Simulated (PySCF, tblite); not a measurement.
# C₆H₁₁As: infrared bands, NMR shifts, spin-spin couplings and electronic excitations in gas and solvents, part 2 of 3

tblite 0.8.0 and PySCF 2.14.0. Atoms count from 0. Earlier steps stand in the parts before.

## Step 6: J couplings: B3LYP/pcSseg-1+pcJ-1

The job: settings as JSON, then the geometry in Å.

```
{"job": {"kind": "j", "xc": "B3LYP", "basis": "pcJ-1"}, "charge": 0, "multiplicity": 1}
C     -2.983005     1.222462     0.323545
C     -1.766413     0.461738     0.089330
C     -0.754573    -0.180419    -0.105377
C      0.476319    -0.908980    -0.358092
C      0.422852    -1.751416    -1.631700
As     1.973084     0.423761    -0.473922
C      1.903419     1.030663     1.393784
H     -3.748544     0.611389     0.827211
H     -2.788533     2.102445     0.957058
H     -3.413881     1.584847    -0.623143
H      0.696640    -1.555240     0.508141
H      0.234729    -1.119777    -2.512738
H     -0.385731    -2.496210    -1.571993
H      1.371188    -2.288125    -1.787626
H      3.065946    -0.625340    -0.246836
H      1.886313     0.193404     2.105148
H      2.775361     1.667504     1.600675
H      0.991629     1.631054     1.522299
```

With the program's defaults for keys left out, this is: B3LYP/pcJ-1 As:pcSseg-1 indirect spin-spin coupling, non-relativistic, gas phase.

What it wrote:

```text
coarse grid: 65608 points
cycle   1  E = -2470.8259693339  dE = -3.671e-01  |g| = 8.756e-01  |ddm| = 3.744e+00
cycle   2  E = -2470.7964299887  dE =  2.954e-02  |g| = 8.162e-01  |ddm| = 1.084e+00
cycle   3  E = -2470.9018739897  dE = -1.054e-01  |g| = 1.642e-01  |ddm| = 7.890e-01
cycle   4  E = -2470.9066596179  dE = -4.786e-03  |g| = 9.168e-02  |ddm| = 2.293e-01
cycle   5  E = -2470.9085151286  dE = -1.856e-03  |g| = 2.797e-02  |ddm| = 7.785e-02
cycle   6  E = -2470.9087139822  dE = -1.989e-04  |g| = 5.080e-03  |ddm| = 2.647e-02
cycle   7  E = -2470.9087199184  dE = -5.936e-06  |g| = 1.103e-03  |ddm| = 5.102e-03
final grid: 139416 points
cycle   8  E = -2470.9087755181  dE =  2.945e-08  |g| = 1.298e-03  |ddm| = 4.981e-03
cycle   9  E = -2470.9087751598  dE =  3.583e-07  |g| = 1.766e-03  |ddm| = 3.318e-03
cycle  10  E = -2470.9087759489  dE = -7.891e-07  |g| = 3.468e-04  |ddm| = 1.861e-03
cycle  11  E = -2470.9087759772  dE = -2.829e-08  |g| = 9.125e-05  |ddm| = 3.110e-04
cycle  12  E = -2470.9087759789  dE = -1.717e-09  |g| = 1.310e-05  |ddm| = 7.004e-05
cycle  13  E = -2470.9087759789  dE = -5.002e-11  |g| = 2.420e-06  |ddm| = 1.206e-05
converged SCF energy = -2470.9087759789

Indirect spin-spin couplings (Hz)
  i      j    bonds     total        FC       PSO       DSO        SD
  0 C    1 C    1     78.515    79.985    -1.651     0.181         -
  0 C    2 C    2     12.966    13.273    -0.196    -0.111         -
  0 C    3 C    3      1.488     1.493     0.033    -0.038         -
  0 C    4 C    4     -1.094    -1.094     0.031    -0.031         -
  0 C    7 H    1    137.767   136.036     1.175     0.556         -
  0 C    8 H    1    137.014   135.264     1.187     0.564         -
  0 C    9 H    1    137.421   135.686     1.177     0.559         -
  0 C   10 H    4     -1.788    -1.803     0.194    -0.178         -
  0 C   14 H    5     -0.385    -0.213     0.164    -0.335         -
  1 C    2 C    1    198.056   190.056     7.804     0.196         -
  1 C    3 C    2     11.783    12.141    -0.296    -0.062         -
  1 C    4 C    3      2.581     2.629    -0.011    -0.037         -
  1 C    7 H    2    -10.818   -10.731     0.086    -0.173         -
  1 C    8 H    2    -10.541   -10.459     0.079    -0.161         -
  1 C    9 H    2    -10.791   -10.707     0.081    -0.165         -
  1 C   10 H    3      4.969     4.571     0.662    -0.263         -
  1 C   13 H    4      1.408     1.323     0.418    -0.333         -
  1 C   14 H    4      0.578     0.794     0.289    -0.504         -
  2 C    3 C    1     77.665    79.429    -2.100     0.336         -
  2 C    4 C    2     -3.348    -3.281    -0.121     0.055         -
  2 C    6 C    3      0.292     0.280    -0.036     0.048         -
  2 C    7 H    3      5.047     4.717     0.648    -0.318         -
  2 C    8 H    3      5.487     5.145     0.656    -0.315         -
  2 C    9 H    3      5.461     5.123     0.654    -0.317         -
  2 C   10 H    2     -9.695    -9.699    -0.161     0.165         -
  2 C   11 H    3      3.025     2.905    -0.078     0.199         -
  2 C   12 H    3      3.507     3.397    -0.062     0.172         -
  2 C   13 H    3     14.351    14.294     0.379    -0.322         -
  2 C   14 H    3      7.955     8.305     0.212    -0.562         -
  2 C   15 H    4     -0.187    -0.265    -0.056     0.134         -
  2 C   16 H    4     -0.456    -0.387     0.201    -0.270         -
  3 C    4 C    1     37.457    37.500    -0.324     0.280         -
  3 C    6 C    2     -0.519    -0.428    -0.099     0.008         -
  3 C    7 H    4     -1.940    -1.983     0.166    -0.123         -
  3 C    8 H    4     -1.853    -1.883     0.162    -0.132         -
  3 C    9 H    4     -1.843    -1.878     0.163    -0.128         -
  3 C   10 H    1    146.234   144.097     0.706     1.431         -
  3 C   11 H    2     -4.479    -4.751     0.140     0.132         -
  3 C   12 H    2     -3.362    -3.613     0.180     0.071         -
  3 C   13 H    2     -2.333    -2.566     0.101     0.132         -
  3 C   14 H    2     -0.385    -0.339    -0.074     0.028         -
  3 C   15 H    3      3.817     3.724    -0.142     0.235         -
  3 C   16 H    3      9.010     9.265     0.244    -0.499         -
  3 C   17 H    3      0.513     0.491    -0.049     0.070         -
  4 C    6 C    3      3.393     3.504    -0.008    -0.102         -
  4 C    7 H    5      0.534     0.531     0.111    -0.109         -
  4 C    8 H    5      3.581     3.589     0.170    -0.178         -
  4 C    9 H    5      2.819     2.815     0.069    -0.065         -
  4 C   10 H    2     -4.040    -4.225     0.176     0.010         -
  4 C   11 H    1    137.053   135.275     0.995     0.783         -
  4 C   12 H    1    136.920   135.165     1.041     0.714         -
  4 C   13 H    1    133.302   131.424     1.110     0.767         -
  4 C   14 H    3      0.176     0.127    -0.010     0.059         -
  4 C   15 H    4     -0.449    -0.365     0.130    -0.213         -
  4 C   16 H    4      0.298     0.497     0.240    -0.439         -
  4 C   17 H    4     -0.519    -0.385     0.170    -0.304         -
  6 C    8 H    6      0.201     0.168    -0.049     0.082         -
  6 C   10 H    3      2.800     2.699    -0.108     0.209         -
  6 C   11 H    4     -0.371    -0.107     0.182    -0.446         -
  6 C   12 H    4      1.542     1.656     0.207    -0.321         -
  6 C   14 H    2     -1.172    -1.059     0.050    -0.164         -
  6 C   15 H    1    142.589   140.417     1.202     0.969         -
  6 C   16 H    1    139.681   137.420     1.319     0.942         -
  6 C   17 H    1    141.657   139.480     1.185     0.991         -
  7 H    8 H    2    -17.853   -17.957     2.768    -2.664         -
  7 H    9 H    2    -17.841   -17.940     2.780    -2.681         -
  7 H   10 H    5      4.828     4.783     0.421    -0.376         -
  7 H   14 H    6      0.294     0.768     0.606    -1.080         -
  8 H    9 H    2    -18.030   -18.141     2.751    -2.640         -
  8 H   10 H    5      0.873     0.868     0.602    -0.598         -
  8 H   11 H    6     -0.172    -0.136     0.499    -0.534         -
  8 H   12 H    6     -0.254    -0.210     0.638    -0.682         -
  8 H   13 H    6      0.348     0.455     0.776    -0.883         -
  8 H   17 H    7      0.269     0.004    -0.951     1.215         -
  9 H   10 H    5      5.640     5.650     0.897    -0.906         -
  9 H   13 H    6      0.433     0.493     0.652    -0.711         -
  9 H   14 H    6     -0.623     0.013     0.607    -1.242         -
 10 H   11 H    3     16.349    16.081     2.612    -2.344         -
 10 H   12 H    3      4.383     4.067     0.322    -0.006         -
 10 H   13 H    3      4.478     4.041     0.203     0.234         -
 10 H   14 H    3      5.760     5.070    -0.728     1.418         -
 10 H   15 H    4      0.340    -0.299    -1.649     2.288         -
 10 H   16 H    4     -0.868    -0.535     0.883    -1.216         -
 10 H   17 H    4     -0.167    -0.242     0.076    -0.001         -
 11 H   12 H    2    -14.131   -14.525     2.511    -2.118         -
 11 H   13 H    2    -12.946   -13.488     2.536    -1.995         -
 11 H   14 H    4     -0.733    -0.285     0.512    -0.961         -
 11 H   15 H    5     -0.485     0.024     0.852    -1.361         -
 11 H   16 H    5     -0.810    -0.021     0.844    -1.633         -
 11 H   17 H    5     -0.476     0.012     0.565    -1.053         -
 12 H   13 H    2    -13.568   -13.960     2.589    -2.197         -
 12 H   14 H    4     -0.566    -0.549     0.938    -0.955         -
 12 H   15 H    5     -0.247    -0.119     0.576    -0.704         -
 12 H   16 H    5      0.706     1.139     0.994    -1.426         -
 12 H   17 H    5     -0.400    -0.175     0.773    -0.998         -
 13 H   14 H    4      0.813    -0.104    -1.086     2.003         -
 13 H   15 H    5     -0.287     0.022     0.311    -0.620         -
 13 H   16 H    5     -0.614     0.097     0.714    -1.425         -
 13 H   17 H    5     -0.614    -0.000     0.852    -1.465         -
 14 H   15 H    3      7.488     7.037    -0.345     0.797         -
 14 H   16 H    3      0.672     0.788     0.248    -0.364         -
 14 H   17 H    3     14.124    15.835     1.640    -3.351         -
 15 H   16 H    2    -11.989   -12.966     2.850    -1.873         -
 15 H   17 H    2    -11.843   -12.844     2.684    -1.683         -
 16 H   17 H    2    -13.813   -14.823     2.755    -1.745         -
```

Run time: 1.7 min. Hardware: 1 thread of Arm Neoverse V2, shared host; peak memory 1.4 GiB.

A choice of the couplings up to four bonds, sorted by the number of bonds, with means over like pairs; isotopes 13C, 1H:

| pair | bonds | J (Hz) | Fermi contact (Hz) | dihedral (°) |
| --- | --- | --- | --- | --- |
| C1–C2 | 1 | 198.1 | 190.1 | – |
| C3–H10 | 1 | 146.2 | 144.1 | – |
| C6–H15 | 1 | 141.3 | 139.1 | – |
| C0–H7 | 1 | 137.4 | 135.7 | – |
| C4–H11 | 1 | 135.8 | 134.0 | – |
| C0–C1 | 1 | 78.5 | 80.0 | – |
| C2–C3 | 1 | 77.7 | 79.4 | – |
| C3–C4 | 1 | 37.5 | 37.5 | – |
| H7–H8 | 2 | -17.9 | -18.0 | – |
| H11–H12 | 2 | -13.5 | -14.0 | – |
| C0–C2 | 2 | 13.0 | 13.3 | – |
| H15–H16 | 2 | -12.5 | -13.5 | – |
| C1–C3 | 2 | 11.8 | 12.1 | – |
| C1–H7 | 2 | -10.7 | -10.6 | – |
| C2–H10 | 2 | -9.7 | -9.7 | – |
| C4–H10 | 2 | -4.0 | -4.2 | – |
| C3–H11 | 2 | -3.4 | -3.6 | – |
| H10–H11 | 3 | 8.4 | 8.1 | – |
| C2–H14 | 3 | 8.0 | 8.3 | 162 |
| H14–H15 | 3 | 7.4 | 7.9 | – |
| C2–H11 | 3 | 7.0 | 6.9 | – |
| H10–H14 | 3 | 5.8 | 5.1 | 45 |
| C2–H7 | 3 | 5.3 | 5.0 | – |
| C1–H10 | 3 | 5.0 | 4.6 | – |
| C3–H15 | 3 | 4.4 | 4.5 | – |
| C4–C6 | 3 | 3.4 | 3.5 | -170 |
| C3–H7 | 4 | -1.9 | -1.9 | – |
| C0–H10 | 4 | -1.8 | -1.8 | – |
| C0–C4 | 4 | -1.1 | -1.1 | – |

The spin-dipole term was not solved, so all couplings lack that part.

The response was solved for the nuclei of C, H alone, so couplings that need other nuclei can be missing.

Quadrupole couplings from the field gradients of the same density:

| atom | isotope | eQq/h (MHz) | η |
| --- | --- | --- | --- |
| As5 | 75As | -204.9 | 0.15 |

Joined with the shifts from before (PBE0/pcSseg-1, unscaled), the couplings predict the line list below for 500 MHz. Couplings to quadrupolar nuclei are left out.

¹H NMR δ 3.53 (qd, J = 7.4, 5.8 Hz, 1H), 2.73 (qdq, J = 8.4, 5.8, 3.8 Hz, 1H), 1.86 (d, J = 3.8 Hz, 3H), 1.30 (d, J = 8.4 Hz, 3H), 1.09 (d, J = 7.4 Hz, 3H).

## Step 7: TDDFT and polarisability: PBE0/def2-SVPD

The job, as its differences from that of step 6:

```diff
@@ -1,2 +1,2 @@
-{"job": {"kind": "j", "xc": "B3LYP", "basis": "pcJ-1"}, "charge": 0, "multiplicity": 1}
+{"job": {"kind": "uv", "xc": "PBE0", "basis": "def2-SVPD", "ip": true, "dynamic": false}, "charge": 0, "multiplicity": 1}
 C     -2.983005     1.222462     0.323545
```

Method: TDDFT PBE0/def2-SVPD, vertical, gas phase, core orbitals frozen in the response.

What it wrote:

```text
coarse grid: 65608 points
cycle   1  E = -2470.0285218914  dE = -2.641e-01  |g| = 4.296e-01  |ddm| = 8.262e+00
cycle   2  E = -2470.0250740887  dE =  3.448e-03  |g| = 4.397e-01  |ddm| = 2.238e+00
cycle   3  E = -2470.0740772395  dE = -4.900e-02  |g| = 7.244e-02  |ddm| = 1.062e+00
cycle   4  E = -2470.0749239222  dE = -8.467e-04  |g| = 4.939e-02  |ddm| = 2.184e-01
cycle   5  E = -2470.0754932170  dE = -5.693e-04  |g| = 1.304e-02  |ddm| = 8.793e-02
cycle   6  E = -2470.0755391180  dE = -4.590e-05  |g| = 3.174e-03  |ddm| = 3.527e-02
cycle   7  E = -2470.0755415225  dE = -2.404e-06  |g| = 5.228e-04  |ddm| = 9.182e-03
final grid: 139416 points
cycle   8  E = -2470.0756226747  dE = -1.150e-07  |g| = 5.762e-04  |ddm| = 1.162e-02
cycle   9  E = -2470.0756226177  dE =  5.703e-08  |g| = 7.339e-04  |ddm| = 2.798e-03
cycle  10  E = -2470.0756227658  dE = -1.480e-07  |g| = 1.438e-04  |ddm| = 1.305e-03
cycle  11  E = -2470.0756227708  dE = -5.071e-09  |g| = 3.674e-05  |ddm| = 2.780e-04
cycle  12  E = -2470.0756227711  dE = -3.056e-10  |g| = 7.167e-06  |ddm| = 9.100e-05
converged SCF energy = -2470.0756227711

Static polarisability (au): isotropic 108.070, principal 83.753 105.923 134.534

Singlet excitations
state   eV       nm        f      main configurations
  1   5.8166    213.2   0.02480   H->L 0.59, H->L+1 0.35
  2   5.8724    211.1   0.08647   H->L+1 0.53, H->L 0.33
  3   6.1669    201.0   0.01819   H-1->L 0.43, H-2->L 0.28
  4   6.3420    195.5   0.01989   H-2->L+1 0.31, H-1->L+1 0.24, H->L+4 0.17
  5   6.3635    194.8   0.00711   H-1->L+1 0.40, H-2->L 0.18, H-1->L 0.13
  6   6.4663    191.7   0.00328   H->L+2 0.58, H-2->L+1 0.09
  7   6.6053    187.7   0.03350   H-2->L 0.31, H-1->L+1 0.19, H->L+4 0.13
  8   6.7202    184.5   0.08642   H->L+3 0.76, H->L+2 0.10
  9   6.7592    183.4   0.04542   H->L+4 0.36, H-2->L+1 0.27, H->L+2 0.16
 10   7.0136    176.8   0.10222   H-1->L+2 0.54, H-1->L 0.11

Triplet excitations (Tamm-Dancoff, eV): 4.8747 5.1133 5.2931 5.5769
Vertical ionisation energy (delta-SCF) = 8.3757 eV
```

Wall time 4.4 min (1 thread of Arm Neoverse V2, shared host); peak memory 1.2 GiB.

The orbitals next to the gap, with their largest atomic shares:

| orbital | eV | atoms |
| --- | --- | --- |
| HOMO−3 | -9.03 | C6 26 %, As5 21 %, C4 12 % |
| HOMO−2 | -7.35 | C2 28 %, C1 26 %, As5 18 % |
| HOMO−1 | -7.24 | C1 29 %, C2 29 %, As5 13 % |
| HOMO | -6.64 | As5 40 %, C1 14 %, C3 14 % |
| LUMO | 0.27 | As5 30 %, C6 15 %, H14 10 % |
| LUMO+1 | 0.31 | As5 27 %, H14 10 %, C3 10 % |
| LUMO+2 | 0.88 | C0 31 %, C1 14 %, H7 13 % |

With each of the 10 states as a Gaussian band of 0.4 eV half-width at 1/e, the curve within the window shown has maxima at 208 nm (ε 5,500), 183 nm (ε 9,800) L/(mol cm). Beyond the last state computed it falls off for lack of states. The curve at chosen wavelengths:

(nm, ε (L/mol/cm)): (170, 3079), (173, 5105), (175, 6531), (178, 8401), (181, 9559), (184, 9800), (186, 9485), (189, 8526), (192, 7347), (194, 6627), (197, 5832), (200, 5445), (203, 5381), (205, 5428), (208, 5476), (211, 5352), (214, 4973), (216, 4585), (219, 3858), (222, 3055), (224, 2531), (227, 1821), (230, 1243), (233, 807), (235, 590), (238, 356)

Further results of this job:

| property | computed |
| --- | --- |
| dipole moment (D) | 1.09 |
| polarisability (Å³) | 16.01 |
| HOMO–LUMO gap (eV) | 6.91 |
| −ε(HOMO) (eV) | 6.64 |

## Step 8: Shielding tensors: PBE/pcSseg-1

The job, as its differences from that of step 7:

```diff
@@ -1,2 +1,2 @@
-{"job": {"kind": "uv", "xc": "PBE0", "basis": "def2-SVPD", "ip": true, "dynamic": false}, "charge": 0, "multiplicity": 1}
+{"job": {"kind": "nmr", "xc": "PBE", "basis": "pcSseg-1", "pop": false}, "charge": 0, "multiplicity": 1}
 C     -2.983005     1.222462     0.323545
```

With the program's defaults for keys left out, this is: GIAO PBE/pcSseg-1 NMR shielding, non-relativistic, gas phase.

What it wrote:

```text
coarse grid: 65608 points
cycle   1  E = -2470.0141987030  dE = -4.188e-01  |g| = 1.062e+00  |ddm| = 4.335e+00
cycle   2  E = -2469.8373331708  dE =  1.769e-01  |g| = 1.258e+00  |ddm| = 1.879e+00
cycle   3  E = -2470.1277966561  dE = -2.905e-01  |g| = 3.016e-01  |ddm| = 1.564e+00
cycle   4  E = -2470.1456317454  dE = -1.784e-02  |g| = 1.830e-01  |ddm| = 4.914e-01
cycle   5  E = -2470.1527944299  dE = -7.163e-03  |g| = 6.653e-02  |ddm| = 1.809e-01
cycle   6  E = -2470.1539525442  dE = -1.158e-03  |g| = 1.369e-02  |ddm| = 6.953e-02
cycle   7  E = -2470.1539969045  dE = -4.436e-05  |g| = 2.488e-03  |ddm| = 1.385e-02
cycle   8  E = -2470.1539983938  dE = -1.489e-06  |g| = 7.437e-04  |ddm| = 3.817e-03
final grid: 139416 points
cycle   9  E = -2470.1540953972  dE =  1.132e-07  |g| = 1.209e-03  |ddm| = 6.470e-03
cycle  10  E = -2470.1540944999  dE =  8.973e-07  |g| = 2.191e-03  |ddm| = 3.484e-03
cycle  11  E = -2470.1540957571  dE = -1.257e-06  |g| = 2.964e-04  |ddm| = 2.370e-03
cycle  12  E = -2470.1540957775  dE = -2.042e-08  |g| = 1.106e-04  |ddm| = 3.152e-04
cycle  13  E = -2470.1540957806  dE = -3.081e-09  |g| = 1.674e-05  |ddm| = 1.041e-04
cycle  14  E = -2470.1540957806  dE = -5.821e-11  |g| = 3.283e-06  |ddm| = 1.643e-05
converged SCF energy = -2470.1540957806

GIAO shielding tensors (ppm)
atom      isotropic    diamagn.    paramagn.     s11        s22        s33       span
  0 C      174.937     254.234     -79.297    165.803    166.318    192.690     26.887
  1 C       97.878     267.014    -169.136     18.838     21.721    253.074    234.236
  2 C       94.027     262.430    -168.403      1.915      7.694    272.473    270.558
  3 C      152.204     248.997     -96.793    138.508    155.408    162.696     24.188
  4 C      158.076     245.111     -87.034    142.862    149.189    182.178     39.316
  5 As    1404.787    2874.784   -1469.997   1237.459   1416.869   1560.035    322.576
  6 C      172.850     249.081     -76.230    155.867    177.127    185.557     29.690
  7 H       29.286      27.738       1.548     24.210     27.333     36.315     12.106
  8 H       29.310      30.131      -0.821     23.957     28.225     35.747     11.790
  9 H       29.288      28.304       0.984     24.219     27.651     35.994     11.775
 10 H       28.227      32.267      -4.040     24.868     26.562     33.251      8.383
 11 H       29.901      29.500       0.401     26.585     28.253     34.864      8.279
 12 H       29.628      28.661       0.967     25.199     27.111     36.575     11.376
 13 H       30.146      28.996       1.150     25.040     28.582     36.818     11.778
 14 H       27.551      30.562      -3.011     20.946     23.898     37.809     16.862
 15 H       29.805      30.625      -0.820     25.011     27.185     37.221     12.210
 16 H       30.382      28.120       2.262     25.169     27.066     38.912     13.743
 17 H       30.064      31.634      -1.570     24.874     29.172     36.147     11.273
```

It took 34 s on 1 thread of Arm Neoverse V2, shared host; peak memory 0.97 GiB.

Key values: δ C2 86.0, C1 82.2, C3 27.8, C4 22.0, H14 3.65, H10 2.97 ppm.

## Step 9: NMR shieldings: PBE0/pcSseg-1 in chloroform

The job, as its differences from that of step 8:

```diff
@@ -1,2 +1,2 @@
-{"job": {"kind": "nmr", "xc": "PBE", "basis": "pcSseg-1", "pop": false}, "charge": 0, "multiplicity": 1}
+{"job": {"kind": "nmr", "xc": "PBE0", "basis": "pcSseg-1", "solvent": "chloroform", "pop": true}, "charge": 0, "multiplicity": 1}
 C     -2.983005     1.222462     0.323545
```

Method: GIAO PBE0/pcSseg-1 NMR shielding, non-relativistic, IEF-PCM chloroform.

What it wrote:

```text
coarse grid: 65608 points
cycle   1  E = -2470.1854665248  dE = -3.095e-01  |g| = 7.852e-01  |ddm| = 4.265e+00
cycle   2  E = -2470.1837639843  dE =  1.703e-03  |g| = 6.486e-01  |ddm| = 9.760e-01
cycle   3  E = -2470.2425024156  dE = -5.874e-02  |g| = 1.151e-01  |ddm| = 5.989e-01
cycle   4  E = -2470.2448534139  dE = -2.351e-03  |g| = 4.323e-02  |ddm| = 1.426e-01
cycle   5  E = -2470.2452666354  dE = -4.132e-04  |g| = 1.534e-02  |ddm| = 4.146e-02
cycle   6  E = -2470.2453234782  dE = -5.684e-05  |g| = 3.262e-03  |ddm| = 1.491e-02
cycle   7  E = -2470.2453261101  dE = -2.632e-06  |g| = 6.365e-04  |ddm| = 3.654e-03
final grid: 139416 points
cycle   8  E = -2470.2454062677  dE = -5.513e-08  |g| = 7.292e-04  |ddm| = 4.915e-03
cycle   9  E = -2470.2454061894  dE =  7.832e-08  |g| = 9.585e-04  |ddm| = 1.852e-03
cycle  10  E = -2470.2454063947  dE = -2.053e-07  |g| = 1.804e-04  |ddm| = 9.448e-04
cycle  11  E = -2470.2454064028  dE = -8.045e-09  |g| = 3.641e-05  |ddm| = 1.753e-04
cycle  12  E = -2470.2454064030  dE = -2.528e-10  |g| = 5.768e-06  |ddm| = 3.499e-05
converged SCF energy = -2470.2454064030

GIAO shielding tensors (ppm)
atom      isotropic    diamagn.    paramagn.     s11        s22        s33       span
  0 C      180.523     253.147     -72.624    172.151    172.596    196.822     24.671
  1 C       99.611     267.949    -168.339     18.816     21.857    258.159    239.344
  2 C       97.288     263.804    -166.516      3.762     10.036    278.065    274.303
  3 C      160.771     247.078     -86.307    147.670    163.416    171.226     23.557
  4 C      163.239     245.471     -82.232    148.583    155.032    186.103     37.520
  5 As    1477.710    2875.418   -1397.708   1318.012   1480.673   1634.444    316.433
  6 C      178.770     249.356     -70.586    162.810    183.424    190.076     27.266
  7 H       29.294      27.460       1.834     24.001     27.157     36.724     12.723
  8 H       29.301      29.580      -0.279     23.762     28.039     36.102     12.341
  9 H       29.292      27.990       1.302     24.012     27.480     36.384     12.372
 10 H       28.413      31.899      -3.486     24.905     26.489     33.844      8.939
 11 H       29.989      29.375       0.614     26.382     28.268     35.317      8.935
 12 H       29.674      28.592       1.082     24.960     27.059     37.002     12.043
 13 H       30.133      29.051       1.083     24.757     28.454     37.189     12.432
 14 H       27.633      30.745      -3.112     20.883     23.786     38.229     17.346
 15 H       29.845      30.409      -0.564     24.784     27.179     37.572     12.788
 16 H       30.348      28.122       2.226     24.799     26.818     39.426     14.627
 17 H       30.133      31.403      -1.270     24.631     29.102     36.666     12.035
```

It took 26 s on 1 thread of Arm Neoverse V2, shared host; peak memory 1.3 GiB.

Key values: δ C2 87.9, C1 85.6, C3 24.4, C4 21.9, H14 3.61, H10 2.83 ppm.

(Part 2 of 3 ends here.)
